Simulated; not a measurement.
A first try at vertical energies of changing the electron count of C2H8BN, SMILES BN(C)C, using the Python package of the program (0.2.0).

Script `c2h8bn.py`:
```python
# -*- coding: utf-8 -*-
"""Removing and adding an electron on C2H8BN at fixed geometry."""

import dft
from ase import Atoms


def energy(molecule, charge=0, unpaired=0):
    calc = (
        molecule.calculation()
        .basis("def2-SVPD")
        .correlation("MP2")
    )
    if charge:
        calc = calc.charge(charge)
    if unpaired:
        calc = calc.spin("collinear", total=unpaired)
    report = calc.run().report
    if report["published_state_doubts"]:
        print("  doubts:", report["published_state_doubts"])
    return report["free_energy_ev"]

atoms = Atoms(["B", "N", "C", "C", "H", "H", "H", "H", "H", "H", "H", "H"], positions=[
    (-0.1932, 1.4771, -0.0899),
    (0.4545, 0.1864, 0.1998),
    (-0.3732, -0.579, 1.1505),
    (0.6987, -0.564, -1.0469),
    (0.3073, 2.5331, 0.1225),
    (-1.3255, 1.5547, -0.5767),
    (-1.3254, -0.8169, 0.7669),
    (-0.4105, 0.0026, 2.1093),
    (0.1818, -1.5154, 1.4532),
    (-0.3544, -0.8117, -1.491),
    (1.2381, -0.0038, -1.7457),
    (1.1788, -1.5183, -0.818),
])
geometry = dft.Crystal.molecule_from_ase(atoms)

# total-energy differences at one geometry
parent = energy(geometry, 0, 0)
cation = energy(geometry, 1, 1)
print(f"E(N)   = {parent:.5f} eV")
print(f"E(N-1) = {cation:.5f} eV  (1 unpaired)")
print(f"vertical ionisation energy {cation - parent:.3f} eV")
anion = energy(geometry, -1, 1)
print(f"E(N+1) = {anion:.5f} eV  (1 unpaired)")
print(f"vertical electron affinity {parent - anion:.3f} eV" + ("" if anion < parent else " (unbound in this basis)"))
print(f"fundamental gap IP - EA = {cation + anion - 2 * parent:.3f} eV")
```

Output of `python c2h8bn.py`:
```text
Traceback (most recent call last):
  File "c2h8bn.py", line 40, in <module>
    parent = energy(geometry, 0, 0)
  File "c2h8bn.py", line 11, in energy
    .basis("def2-SVPD")
     ~~~~~^^^^^^^^^^^^^
  ...
dft.errors.InputError: .basis: cutoff (an energy: a number in eV, or e.g. 30 * az.Ry) is a number, got 'def2-SVPD'
```
(Library frames cut from the traceback.)

Why does it end like this?

The fault: the basis name must go under gaussian=. The correction:

```diff
--- before
+++ after
@@ -10,3 +10,3 @@
         molecule.calculation()
-        .basis("def2-SVPD")
+        .basis(gaussian="def2-SVPD")
         .correlation("MP2")
```

After the fix:

`python c2h8bn.py` gives:
```text
E(N)   = -4352.35080 eV
E(N-1) = -4343.75036 eV  (1 unpaired)
vertical ionisation energy 8.600 eV
E(N+1) = -4351.77252 eV  (1 unpaired)
vertical electron affinity -0.578 eV (unbound in this basis)
fundamental gap IP - EA = 9.179 eV
```

Total energies depend on the basis set; only differences at equal settings carry meaning. The geometry is a force-field or estimated start, not a minimum of this method, and the basis set is short of its limit. All parts are taken at fixed geometry, without zero-point energy. At an unrelaxed start these energies can be a whole eV from those at the minimum, and a small affinity can change sign. A negative electron affinity means that the anion is unbound here; its size hangs on the basis and tends to about zero as the basis grows, and so does its part in any gap built on it. Finished in 15 s on 1 thread of Arm Neoverse V2, with other jobs on the host, peak memory 0.43 GiB.
